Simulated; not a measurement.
Write a Python script for the DFT code, driven from Python that makes energies of removing a hydrogen of C2H7BOSi, SMILES [SiH3]C1BCO1. Use (for the species named): CAM-B3LYP, cc-pVDZ basis, multiplicity 1.

```xyz
12

Si   -1.4926    0.8079   -0.1837
C    -0.0353   -0.1461   -0.6860
B     0.3330   -1.2105    0.4076
C     1.7080   -0.2417    0.4302
O     1.1397    0.5994   -0.5668
H    -1.7474    1.9504   -1.1708
H    -2.6944   -0.0218   -0.1746
H    -1.2998    1.4480    1.1350
H    -0.1119   -0.5703   -1.6582
H    -0.0469   -2.1861    0.9653
H     1.7468    0.2740    1.4262
H     2.5777   -0.7583    0.1100
```

The script, `bde_c2h7bosi.py`:
```python
"""X-H bond energies of C2H7BOSi without relaxation."""

import dft as az

BASIS_SET = "cc-pVDZ"
XC = "CAM-B3LYP"


def energy_of(molecule, charge=0, unpaired=0):
    calc = molecule.calculation().basis(gaussian=BASIS_SET).functional(XC)
    if charge:
        calc = calc.charge(charge)
    if unpaired:
        calc = calc.spin("collinear", total=unpaired)
    report = calc.run(threads=1, pin="off").report
    if report["published_state_doubts"]:
        print("  doubts:", report["published_state_doubts"])
    return report["free_energy_ev"]

def without(molecule, index):
    rest = az.Crystal.molecule()
    for i, site in enumerate(molecule.cartesian_sites):
        if i != index:
            rest = rest.atom(site.symbol, site.position_ang)
    return rest


def main() -> None:
    geometry_ang = [
        ("Si", [-1.4926, 0.8079, -0.1837]),
        ("C", [-0.0353, -0.1461, -0.686]),
        ("B", [0.333, -1.2105, 0.4076]),
        ("C", [1.708, -0.2417, 0.4302]),
        ("O", [1.1397, 0.5994, -0.5668]),
        ("H", [-1.7474, 1.9504, -1.1708]),
        ("H", [-2.6944, -0.0218, -0.1746]),
        ("H", [-1.2998, 1.448, 1.135]),
        ("H", [-0.1119, -0.5703, -1.6582]),
        ("H", [-0.0469, -2.1861, 0.9653]),
        ("H", [1.7468, 0.274, 1.4262]),
        ("H", [2.5777, -0.7583, 0.11]),
    ]
    molecule = az.Crystal.molecule()
    for symbol, xyz in geometry_ang:
        molecule = molecule.atom(symbol, xyz)

    whole = energy_of(molecule, 0)
    hydrogen = energy_of(az.Crystal.molecule().atom("H", (0, 0, 0)), 0, 1)
    print(f"E(molecule) = {whole:.5f} eV, E(H) = {hydrogen:.5f} eV")
    for index in [7, 8, 9]:
        radical = energy_of(without(molecule, index), 0, 1)
        print(f"H{index}: homolysis {23.060548 * (radical + hydrogen - whole):.1f} kcal/mol")
        anion = energy_of(without(molecule, index), -1)
        print(f"H{index}: loss of a proton {23.060548 * (anion - whole):.1f} kcal/mol")


if __name__ == "__main__":
    main()
```

```console
$ python bde_c2h7bosi.py
E(molecule) = -12784.16358 eV, E(H) = -13.54839 eV
H7: homolysis 94.7 kcal/mol
H7: loss of a proton 393.0 kcal/mol
H8: homolysis 92.4 kcal/mol
H8: loss of a proton 372.3 kcal/mol
H9: homolysis 110.0 kcal/mol
H9: loss of a proton 411.6 kcal/mol
```

Notes:
- Total energies depend on the basis set; only differences at equal settings carry meaning.
- The geometry is a force-field or estimated start, not a minimum of this method, and the basis set is short of its limit. All parts are taken at fixed geometry, without zero-point energy.
- Anions want diffuse functions, which this basis lacks.
- Wall time of the script: 18 s on 1 thread of AMD EPYC 9R45 96-Core Processor (Zen 5), on a shared host, peak memory 0.39 GiB.
